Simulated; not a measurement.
# Sc3S: one candidate structure, part 3 of 3

Where does Sc3S go from the start given, Ni3Sn (D0_19) type (P6_3/mmc, No. 194)?

DFT PBE, scalar-relativistic, plane waves, PAW.

### 4 Relaxing cell and atoms

File input.yaml:

```yaml
crystal:
  lattice:
    - [6.102756575, 0.0, 0.0]
    - [-3.0513782875, 5.2851422271, 0.0]
    - [0.0, 0.0, 4.7368840715]
  atoms:
    - { symbol: Sc, position: [0.8276802969, 0.6553605938, 0.25] }
    - { symbol: Sc, position: [0.1723197031, 0.8276802969, 0.75] }
    - { symbol: Sc, position: [0.3446394062, 0.1723197031, 0.25] }
    - { symbol: Sc, position: [0.1723197031, 0.3446394062, 0.75] }
    - { symbol: Sc, position: [0.8276802969, 0.1723197031, 0.25] }
    - { symbol: Sc, position: [0.6553605938, 0.8276802969, 0.75] }
    - { symbol: S, position: [0.3333333333, 0.6666666667, 0.25] }
    - { symbol: S, position: [0.6666666667, 0.3333333333, 0.75] }
basis:
  ecutwfc: 420
kpoints:
  mp_grid: { grid: [6, 6, 8] }
hamiltonian:
  xc: pbe
scf:
  occupations: { method: gaussian, width: 0.1 }
output:
  forces: true
  stress: true
  eigenvalues: true
relax:
  adjacent_minimum: "off"
  f_tol: 0.01
  max_steps: 80
  cell: { stress_tol: 0.05 }
```

On the command line:

```console
dft run input.yaml --threads 1 --pin off --max-ram 2560MiB --backend cpu --events-out ev --progress --plain --runs-dir out
```

Standard output:

```text
Warning: RAYON_NUM_THREADS=1 ignored (pool sized by the plan → 1); use --threads N
Engine: dft, aarch64-unknown-linux-gnu
Pseudopotentials: kind: paw
Pseudopotential: Sc, paw, valence charge 11, recommended cutoff 420 eV (normal), Sc.paw
Pseudopotential: S, paw, valence charge 6, recommended cutoff 420 eV (normal), S.paw
Functional definition: PBE
  parameter kappa = 0.804
  parameter beta = 0.06672455060314922
  exchange = pbe_x(kappa = kappa, mu = beta*pi^2/3)
  correlation = pbe_c(beta = beta)
Crystal: 8 atoms, lattice volume = 152.783 Å³
Basis set: ecut = 420 eV, 2973 PW (Γ), exchange–correlation on 90×90×64 points (8 copies of the dense FFT grid, shifted against one another)
Bands: 47, of which v1, the nominal top of the filled ones, is band 39 counted from 1 (38 counted from 0)
Symmetry: 24 space group operations
Space group: P63/mmc (ITA 194), of the structure as read, at distance tolerance 5.3e-5 Å
k-points: 35 of 288
Non-local potential: Sc, projectors of the file, l = 0: 3, l = 1: 2, l = 2: 3, l = 3: 1
Non-local potential: S, projectors of the file, l = 0: 2, l = 1: 2, l = 2: 2
PAW form: soft (Blöchl's): semilocal exchange-correlation on the pseudo side does not see the compensation charge
PAW one-centre angular grid: Sc, 590 points (default); XC on 64 Gauss nodes
PAW one-centre angular grid: S, 110 points (default); XC on 64 Gauss nodes
Initial density: superposition of atomic densities (neutral atoms: chi_scale 0, normalization atom), corrected by the library's trained network
Initial wavefunctions: pseudopotential atomic-orbital guess
Functional: x = pbe(κ = 0.804, μ = 0.2195149727645171), c = pbe(β = 0.06672455060314922)
SCF iter   1: F=—  HF=-14621.602403 eV  |F-HF|=—  |Δ(HF+E_count)|=         —  Δρ=5.64e-3  dr2=3.49e-2  ethr=1.77e-3  ⟨swp⟩=7.0  Hψ=6895  notcnv=0
preconditioner: auto → Kerker (q_TF=auto, 2.439 Å⁻¹)  [metal: Δε(μ)=0.022 eV  Ē_g=5.251 eV  σ=0.100 eV  W_gap=0.12  n_scr=32 (ndim 8)  ℏωp=16.5 eV  f_vac=0.000  D(μ)=10.98/eV (n_scr^D=136)]
SCF iter   2: F=—  HF=-14621.599214 eV  |F-HF|=—  |Δ(HF+E_count)|=   3.19e-3  Δρ=3.20e-3  dr2=1.26e-2  ethr=4.47e-5  ⟨swp⟩=1.6  Hψ=1999  notcnv=0
SCF iter   3: F=—  HF=-14621.598733 eV  |F-HF|=—  |Δ(HF+E_count)|=   4.80e-4  Δρ=5.27e-4  dr2=4.26e-4  ethr=1.61e-5  ⟨swp⟩=2.5  Hψ=2556  notcnv=0
SCF iter   4: F=—  HF=-14621.598755 eV  |F-HF|=—  |Δ(HF+E_count)|=   2.18e-5  Δρ=1.72e-4  dr2=5.04e-5  ethr=5.46e-7  ⟨swp⟩=2.1  Hψ=1870  notcnv=0
SCF iter   5: F=—  HF=-14621.598770 eV  |F-HF|=—  |Δ(HF+E_count)|=   1.48e-5  Δρ=2.97e-5  dr2=1.47e-6  ethr=6.46e-8  ⟨swp⟩=2.3  Hψ=2090  notcnv=0
SCF iter   6: F=—  HF=-14621.598770 eV  |F-HF|=—  |Δ(HF+E_count)|=   1.10e-7  Δρ=7.47e-6  dr2=1.05e-7  ethr=1.88e-9  ⟨swp⟩=2.1  Hψ=2071  notcnv=0
SCF iter   7: F=-14621.598770 eV  HF=-14621.598770 eV  |F-HF|=1.82e-9  |Δ(HF+E_count)|=  9.46e-11  Δρ=1.87e-6  dr2=5.03e-9  ethr=1.28e-10  ⟨swp⟩=8.7  Hψ=5659  notcnv=0
SCF 1 converged in 7 iterations: F = -14621.598770 eV  dr2 = 5.03e-9
relax step   1: F+E_penalty+E_count = -14621.59876983 eV  Δ(F+E_penalty+E_count) = +0.000e0 eV  max|allowed force component| = 4.748e-3 eV/Å  Δτ_max = 0.0000 Å  P = -0.082 GPa  Ω = 152.783 Å³  (7 SCF iters, dr2 threshold 1.00e-7 eV, accepted)
Crystal: 8 atoms, lattice volume = 152.442 Å³
Basis set: ecut = 420 eV, 2949 PW (Γ), exchange–correlation on 90×90×64 points (8 copies of the dense FFT grid, shifted against one another)
Initial density: handed on by an earlier stage of this run
Initial wavefunctions: those handed on with the density
iter 1 solved again at ethr=1.13e-6 eV; its pass at ethr=3.10e-3 eV (dr2=8.83e-4 eV) is discarded
SCF iter   1: F=—  HF=-14621.599001 eV  |F-HF|=—  |Δ(HF+E_count)|=         —  Δρ=3.45e-4  dr2=8.68e-4  ethr=1.13e-6  ⟨swp⟩=1.1  Hψ=5829  notcnv=0
preconditioner: auto → Kerker (q_TF=auto, 2.440 Å⁻¹)  [metal: Δε(μ)=0.007 eV  Ē_g=5.230 eV  σ=0.100 eV  W_gap=0.04  n_scr=32 (ndim 8)  ℏωp=16.5 eV  f_vac=0.000  D(μ)=10.79/eV (n_scr^D=136)]
SCF iter   2: F=—  HF=-14621.598886 eV  |F-HF|=—  |Δ(HF+E_count)|=   1.16e-4  Δρ=1.97e-4  dr2=3.29e-4  ethr=1.11e-6  ⟨swp⟩=1.1  Hψ=1650  notcnv=0
SCF iter   3: F=—  HF=-14621.598818 eV  |F-HF|=—  |Δ(HF+E_count)|=   6.79e-5  Δρ=4.19e-5  dr2=5.01e-6  ethr=4.22e-7  ⟨swp⟩=2.0  Hψ=2095  notcnv=0
SCF iter   4: F=—  HF=-14621.598822 eV  |F-HF|=—  |Δ(HF+E_count)|=   3.82e-6  Δρ=1.07e-5  dr2=5.06e-7  ethr=6.42e-9  ⟨swp⟩=2.0  Hψ=2116  notcnv=0
iter 5 did not close the SCF: its close was put off for the readings that it lacked (scf_convergence_deferred on its scf_iter line)
SCF iter   5: F=-14621.598821 eV  HF=-14621.598821 eV  |F-HF|=4.10e-9  |Δ(HF+E_count)|=   1.33e-7  Δρ=2.17e-6  dr2=9.09e-9  ethr=6.49e-10  ⟨swp⟩=2.0  Hψ=1924  notcnv=0
SCF iter   6: F=-14621.598821 eV  HF=-14621.598821 eV  |F-HF|=7.31e-10  |Δ(HF+E_count)|=  4.82e-10  Δρ=5.92e-7  dr2=1.11e-9  ethr=1.17e-11  ⟨swp⟩=2.1  Hψ=4953  notcnv=0
SCF 2 converged in 6 iterations: F = -14621.598821 eV  dr2 = 1.11e-9
relax step   2: F+E_penalty+E_count = -14621.59882139 eV  Δ(F+E_penalty+E_count) = -5.157e-5 eV  max|allowed force component| = 1.388e-2 eV/Å  Δτ_max = 0.0015 Å  P = +0.052 GPa  Ω = 152.442 Å³  energy of the carried Pulay correction = +5.472e-5 eV  (6 SCF iters, dr2 threshold 1.80e-8 eV, rejected (line search))
Crystal: 8 atoms, lattice volume = 152.618 Å³
iter 1 solved again at ethr=4.80e-7 eV; its pass at ethr=3.10e-3 eV (dr2=3.74e-4 eV) is discarded
SCF iter   1: F=—  HF=-14621.598927 eV  |F-HF|=—  |Δ(HF+E_count)|=         —  Δρ=2.24e-4  dr2=3.68e-4  ethr=4.80e-7  ⟨swp⟩=1.1  Hψ=5814  notcnv=0
preconditioner: auto → Kerker (q_TF=auto, 2.440 Å⁻¹)  [metal: Δε(μ)=0.009 eV  Ē_g=5.234 eV  σ=0.100 eV  W_gap=0.05  n_scr=32 (ndim 8)  ℏωp=16.5 eV  f_vac=0.000  D(μ)=10.87/eV (n_scr^D=136)]
SCF iter   2: F=—  HF=-14621.598885 eV  |F-HF|=—  |Δ(HF+E_count)|=   4.18e-5  Δρ=1.29e-4  dr2=1.40e-4  ethr=4.72e-7  ⟨swp⟩=1.2  Hψ=1652  notcnv=0
SCF iter   3: F=—  HF=-14621.598857 eV  |F-HF|=—  |Δ(HF+E_count)|=   2.78e-5  Δρ=2.57e-5  dr2=1.89e-6  ethr=1.79e-7  ⟨swp⟩=2.0  Hψ=2019  notcnv=0
SCF iter   4: F=—  HF=-14621.598855 eV  |F-HF|=—  |Δ(HF+E_count)|=   1.45e-6  Δρ=6.75e-6  dr2=1.80e-7  ethr=2.43e-9  ⟨swp⟩=2.0  Hψ=2112  notcnv=0
SCF iter   5: F=—  HF=-14621.598855 eV  |F-HF|=—  |Δ(HF+E_count)|=   4.73e-8  Δρ=1.37e-6  dr2=3.60e-9  ethr=2.31e-10  ⟨swp⟩=2.0  Hψ=1918  notcnv=0
SCF iter   6: F=—  HF=-14621.598855 eV  |F-HF|=—  |Δ(HF+E_count)|=  4.58e-10  Δρ=3.52e-7  dr2=3.37e-10  ethr=4.62e-12  ⟨swp⟩=2.7  Hψ=2867  notcnv=0
SCF iter   7: F=-14621.598855 eV  HF=-14621.598855 eV  |F-HF|=7.28e-12  |Δ(HF+E_count)|=  4.00e-11  Δρ=8.90e-8  dr2=1.16e-11  ethr=1.00e-12  ⟨swp⟩=4.1  Hψ=5047  notcnv=0
SCF 3 converged in 7 iterations: F = -14621.598855 eV  dr2 = 1.16e-11
relax step   3: F+E_penalty+E_count = -14621.59885544 eV  Δ(F+E_penalty+E_count) = -8.562e-5 eV  max|allowed force component| = 2.302e-4 eV/Å  Δτ_max = 0.0004 Å  P = -0.020 GPa  Ω = 152.618 Å³  energy of the carried Pulay correction = +2.658e-5 eV  (7 SCF iters, accepted)
Initial wavefunctions: pseudopotential atomic-orbital guess (no wavefunctions were taken with the density)
iter 1 solved again at ethr=3.79e-7 eV; its pass at ethr=3.10e-3 eV (dr2=2.95e-4 eV) is discarded
SCF iter   1: F=—  HF=-14621.598818 eV  |F-HF|=—  |Δ(HF+E_count)|=         —  Δρ=1.88e-6  dr2=1.02e-9  ethr=3.79e-7  ⟨swp⟩=3.2  Hψ=10535  notcnv=0
eigensolver tolerance schedule: the retry pair's looser diagonalisation over-reported the residual by 288588.32 of it (diagonalisation noise at an unbounded share of the residual, at the tolerance the schedule requests for it); recorded, not acted on — ethr = c·dr2/N_el stays at c = 1.0e-1
preconditioner: auto → Kerker (q_TF=auto, 2.440 Å⁻¹)  [metal: Δε(μ)=0.010 eV  Ē_g=5.232 eV  σ=0.100 eV  W_gap=0.05  n_scr=32 (ndim 8)  ℏωp=16.5 eV  f_vac=0.000  D(μ)=10.85/eV (n_scr^D=136)]
SCF iter   2: F=—  HF=-14621.598825 eV  |F-HF|=—  |Δ(HF+E_count)|=   7.17e-6  Δρ=1.10e-6  dr2=3.63e-10  ethr=1.31e-12  ⟨swp⟩=3.9  Hψ=3881  notcnv=0
SCF iter   3: F=—  HF=-14621.598825 eV  |F-HF|=—  |Δ(HF+E_count)|=  2.00e-10  Δρ=5.45e-7  dr2=1.01e-10  ethr=1.00e-12  ⟨swp⟩=1.0  Hψ=1645  notcnv=0
iter 4 did not close the SCF: its close was put off for the readings that it lacked (scf_convergence_deferred on its scf_iter line)
SCF iter   4: F=-14621.598825 eV  HF=-14621.598825 eV  |F-HF|=3.64e-12  |Δ(HF+E_count)|=  5.46e-11  Δρ=3.50e-8  dr2=1.32e-12  ethr=1.00e-12  ⟨swp⟩=1.0  Hψ=1645  notcnv=0
iter 5 did not close the SCF: its close was put off for the readings that it lacked (scf_convergence_deferred on its scf_iter line)
SCF iter   5: F=-14621.598825 eV  HF=-14621.598825 eV  |F-HF|=5.46e-12  |Δ(HF+E_count)|=  3.64e-12  Δρ=1.20e-8  dr2=1.60e-13  ethr=1.00e-12  ⟨swp⟩=1.0  Hψ=1645  notcnv=0
iter 6 did not close the SCF: its close was put off for the readings that it lacked (scf_convergence_deferred on its scf_iter line)
SCF iter   6: F=-14621.598825 eV  HF=-14621.598825 eV  |F-HF|=1.82e-12  |Δ(HF+E_count)|=  3.64e-12  Δρ=3.88e-9  dr2=1.24e-14  ethr=1.00e-12  ⟨swp⟩=1.0  Hψ=1645  notcnv=0
iter 7 did not close the SCF: its close was put off for the readings that it lacked (scf_convergence_deferred on its scf_iter line)
SCF iter   7: F=-14621.598825 eV  HF=-14621.598825 eV  |F-HF|=5.46e-12  |Δ(HF+E_count)|=  1.82e-12  Δρ=1.36e-9  dr2=1.36e-15  ethr=1.00e-12  ⟨swp⟩=1.0  Hψ=1645  notcnv=0
SCF iter   8: F=-14621.598825 eV  HF=-14621.598825 eV  |F-HF|=0.00e0  |Δ(HF+E_count)|=  1.82e-12  Δρ=4.25e-10  dr2=1.59e-16  ethr=1.00e-12  ⟨swp⟩=1.5  Hψ=3607  notcnv=0
SCF 4 converged in 8 iterations: F = -14621.598825 eV  dr2 = 1.59e-16
relax step   4: F+E_penalty+E_count = -14621.59882475 eV  Δ(F+E_penalty+E_count) = +3.070e-5 eV  max|allowed force component| = 2.325e-4 eV/Å  Δτ_max = 0.0000 Å  P = -0.020 GPa  Ω = 152.618 Å³  stress off target by 2.33e-2 GPa  SCF on the basis re-selected at this cell (its energy is not comparable with the rows above)  (8 SCF iters)
basis re-selected at this cell: Δ(F+E_penalty+E_count) = +3.070e-5 eV, ΔP = +0.000 GPa vs the last step (what re-selecting the basis moved, of the pressure what is left beyond the Pulay correction that the steps carried, after the strain that the cell walked since its last selection, with what the two solves' SCF thresholds leave and, on support functions, any second-order correction that the steps lacked; it is no measure of the basis error at this ecutwfc). This SCF's stress stands 2.33e-2 GPa from its target on what of the cell is left free (relax.cell.stress_tol is 5.00e-2 GPa) and its largest allowed force component is 2.32e-4 eV/Å (relax.f_tol is 1.00e-2 eV/Å): within both
SCF converged after 8 iterations
Free energy (F): -14621.598825 eV
Harris-Foulkes:  -14621.598825 eV  (|F-HF|=0.00e0)
Internal energy: -14621.544567 eV  (E = F + TS)
E sigma→0 (E₀):  -14621.571696 eV
Entropy (-TS):   -0.054257 eV (-6.782 meV/atom)
Fermi energy:    11.979602 eV
--- Per-component energies (eV) ---
  E_band       = -796.828912
  E_kinetic    = 1797.201097
  E_local      = -4816.994885  (includes V_loc(G=0)·N_el)
  E_nonlocal   = 567.718872
  E_hartree    = 1664.465152
  E_xc         = -825.533445
  E_vxc        = -957.460545  (∫ρ·V_xc dr)
  E_paw        = -6939.573973  (= ΣΔE_a)
  E_vpaw       = -716.223822  (= ΣTr[D̂ρ^β])
  E_aug_tail   = 0.000065  (compensation charges beyond the density's cutoff)
  E_ewald      = -6068.827452
  E_smearing   = -0.054257  (= −TS)
  E_closure    = -0.000000  (closes the sum)
  Σ components = -14621.598825   (vs F -14621.598825, Δ=0.00e0)
--- Forces (eV/Å), atoms counted from 1 ---
  atom   1  Sc    -0.00000000    -0.00023249    -0.00000000
  atom   2  Sc     0.00020134    -0.00011624    -0.00000000
  atom   3  Sc     0.00020134     0.00011624     0.00000000
  atom   4  Sc     0.00000000     0.00023249     0.00000000
  atom   5  Sc    -0.00020134     0.00011624     0.00000000
  atom   6  Sc    -0.00020134    -0.00011624    -0.00000000
  atom   7  S      0.00000000    -0.00000000    -0.00000000
  atom   8  S     -0.00000000     0.00000000     0.00000000
  max |Σ_I F_I| component: 1.25e-17 eV/Å
--- Stress (GPa, compression-positive) ---
       -0.023291      -0.000000       0.000000
        0.000000      -0.023291       0.000000
        0.000000       0.000000      -0.013899
  P = ⅓ Tr σ = -0.0202 GPa (-0.202 kbar)
--- Band table (eV; the first three rows and the last of 35) ---
  k-point 0: bands = ["-37.3898", "-37.2836", "-37.2836", "-37.2716", "-37.2271", "-37.2271", "-16.3514", "-16.3101", "-16.2331", "-16.2331", "-16.1480", "-16.1480", "-16.1449", "-16.1218", "-16.1218", "-16.0360", "-15.8498", "-15.8498", "-15.8043", "-15.7730", "-15.6783", "-15.6783", "-15.6649", "-15.6649", "-2.4974", "-2.1081", "6.5492", "6.5492", "6.5629", "7.2015", "7.2015", "7.3253", "8.7392", "10.2459", "10.8307", "10.8307", "11.1876", "11.1876", "11.2054", "11.4038", "11.6593", "11.6593", "12.9912", "13.1153", "13.1228", "13.1228", "13.1516"]
  k-point 1: bands = ["-37.3853", "-37.2815", "-37.2815", "-37.2761", "-37.2292", "-37.2292", "-16.3439", "-16.3080", "-16.2685", "-16.2685", "-16.1708", "-16.1708", "-16.1379", "-16.0721", "-16.0721", "-16.0274", "-15.8398", "-15.8398", "-15.8133", "-15.7923", "-15.6785", "-15.6785", "-15.6660", "-15.6660", "-2.4700", "-2.1132", "6.5353", "6.5904", "6.5904", "7.0340", "7.2383", "7.2383", "9.1300", "10.1513", "10.7316", "10.7316", "10.8806", "10.8806", "11.2826", "11.5104", "12.1205", "12.1205", "13.0264", "13.0551", "13.0551", "13.0820", "13.2086"]
  k-point 2: bands = ["-37.3726", "-37.2890", "-37.2753", "-37.2753", "-37.2353", "-37.2353", "-16.3257", "-16.3108", "-16.3108", "-16.3030", "-16.2227", "-16.2227", "-16.1144", "-16.0027", "-15.9891", "-15.9891", "-15.8456", "-15.8389", "-15.8242", "-15.8242", "-15.6792", "-15.6792", "-15.6691", "-15.6691", "-2.3981", "-2.1305", "6.4469", "6.6049", "6.7111", "6.7111", "7.3000", "7.3000", "9.7881", "10.0445", "10.3118", "10.3118", "10.9818", "10.9818", "11.5035", "11.7414", "12.4961", "12.4961", "12.7142", "12.7142", "12.8278", "13.1958", "13.3499"]
  k-point 34: bands = ["-37.3081", "-37.3081", "-37.2784", "-37.2784", "-37.2553", "-37.2553", "-16.3095", "-16.3095", "-16.2226", "-16.2226", "-16.1390", "-16.1390", "-16.0534", "-16.0534", "-16.0220", "-16.0220", "-15.9098", "-15.9098", "-15.7986", "-15.7986", "-15.7828", "-15.7828", "-15.6924", "-15.6924", "-2.1443", "-2.1443", "5.8391", "5.8391", "6.6074", "6.6074", "7.2250", "7.2250", "10.2727", "10.2727", "11.7630", "11.7630", "11.8906", "11.8906", "12.0255", "12.0255", "12.5790", "12.5790", "13.0722", "13.0722", "13.2172", "13.2172", "13.6785"]
--- Relaxed structure (3 steps of the walk, 2 accepted, 1 SCFs on fresh bases) ---
  F+E_penalty+E_count = -14621.59882475 eV   max|allowed force component| = 2.325e-4 eV/Å   (the final SCF, on the basis selected at the relaxed cell)
  cell:  # Å, volume = 152.6175 Å³
    - [6.100175432428407, 0.0, 0.0]
    - [-3.0500877162142035, 5.282906892024724, 0.0]
    - [0.0, 0.0, 4.735753144504637]
  atoms:
    - { symbol: Sc, position: [0.8277155628882519, 0.6554311257765035, 0.25000000000000006] }
    - { symbol: Sc, position: [0.1722844371117483, 0.8277155628882519, 0.7500000000000001] }
    - { symbol: Sc, position: [0.34456887422349647, 0.17228443711174826, 0.25000000000000006] }
    - { symbol: Sc, position: [0.17228443711174826, 0.3445688742234965, 0.7500000000000001] }
    - { symbol: Sc, position: [0.8277155628882518, 0.17228443711174826, 0.25000000000000006] }
    - { symbol: Sc, position: [0.6554311257765035, 0.8277155628882519, 0.7500000000000001] }
    - { symbol: S, position: [0.33333333333333337, 0.6666666666666669, 0.25000000000000006] }
    - { symbol: S, position: [0.6666666666666667, 0.33333333333333337, 0.7500000000000001] }
```

Wall time 68 s (1 thread of Arm Neoverse V2, shared host); peak memory 0.52 GiB.

Step by step:

| step | energy from step 1 (eV/cell) | largest force component (eV/Å) | pressure (GPa) | volume (Å³) |
| --- | --- | --- | --- | --- |
| 1 | 0.0000 | 0.0047 | -0.08 | 152.78 |
| 2 | -0.0001 | 0.0139 | 0.05 | 152.44 |
| 3 | -0.0001 | 0.0002 | -0.02 | 152.62 |
| 4 | -0.0001 | 0.0002 | -0.02 | 152.62 |

Step 1 is the start. Step 4 repeats the geometry before it on a plane-wave basis chosen anew for that cell, so its energy need not be comparable with the rows above. Step 2 was tried and not accepted.

|  | before | after | change |
| --- | --- | --- | --- |
| a (Å) | 6.103 | 6.100 | 0.0 % |
| b (Å) | 6.103 | 6.100 | 0.0 % |
| c (Å) | 4.737 | 4.736 | 0.0 % |
| volume (Å³/atom) | 19.10 | 19.08 | -0.1 % |
| shortest distance (Å) | 2.917 | 2.916 | 0.0 % |
| space group (0.01 Å) | P6_3/mmc | P6_3/mmc | same |

The run keeps the 24 symmetry operations of the start, so it could not have lowered the symmetry.

### 5 The same system, input altered

File input.yaml:

```yaml
crystal:
  lattice:
    - [6.1001754324, 0.0, 0.0]
    - [-3.0500877162, 5.282906892, 0.0]
    - [0.0, 0.0, 4.7357531445]
  atoms:
    - { symbol: Sc, position: [0.8277155629, 0.6554311258, 0.25] }
    - { symbol: Sc, position: [0.1722844371, 0.8277155629, 0.75] }
    - { symbol: Sc, position: [0.3445688742, 0.1722844371, 0.25] }
    - { symbol: Sc, position: [0.1722844371, 0.3445688742, 0.75] }
    - { symbol: Sc, position: [0.8277155629, 0.1722844371, 0.25] }
    - { symbol: Sc, position: [0.6554311258, 0.8277155629, 0.75] }
    - { symbol: S, position: [0.3333333333, 0.6666666667, 0.25] }
    - { symbol: S, position: [0.6666666667, 0.3333333333, 0.75] }
basis:
  ecutwfc: 420
kpoints:
  mp_grid: { grid: [6, 6, 8] }
hamiltonian:
  xc: pbe
scf:
  occupations: { method: gaussian, width: 0.1 }
  convergence: { dr2_threshold: 0.0 }
  max_iter: 80
output:
  forces: true
  eigenvalues: true
  stress: true
```

On the command line:

```console
dft run input.yaml --threads 1 --pin off --max-ram 2560MiB --backend cpu --events-out ev --progress --plain --runs-dir out
```

Standard output:

```text
Error: invalid value for `scf.convergence.dr2_threshold`: must be finite and > 0; got 0 eV
```

It took 0.02 s on 1 thread of Arm Neoverse V2, shared host; peak memory 0.03 GiB.

### 6 Why it ended so

Nothing was computed: the input was turned down at the start. It says: «invalid value for `scf.convergence.dr2_threshold`: must be finite and > 0; got 0 eV»

The suspect setting: scf.convergence.dr2_threshold is 0.0. A value lies outside the range that the key allows.

What to do: delete scf.convergence.dr2_threshold (the default then holds).

### 7 Results

The summary covers parts 1 to 3. Changes of volume or cell count from the first structure of part 1.

Formation energies count from the elements, computed with the same settings in runs not shown here.

| quantity | value |
| --- | --- |
| cell | a = 6.100 Å, b = 6.100 Å, c = 4.736 Å, α = 90.00°, β = 90.00°, γ = 120.00° |
| space group | P6_3/mmc (No. 194) |
| volume | 19.08 Å³/atom |
| gap on the mesh | none (metal) |
| formation energy from the elements | -0.324 eV/atom |

The space group stayed P6_3/mmc, and from the first guess the volume went from 20.03 to 19.08 Å³/atom. With -0.32 eV/atom it lies under the elements, which doesn't yet make it stable against other compounds of them.
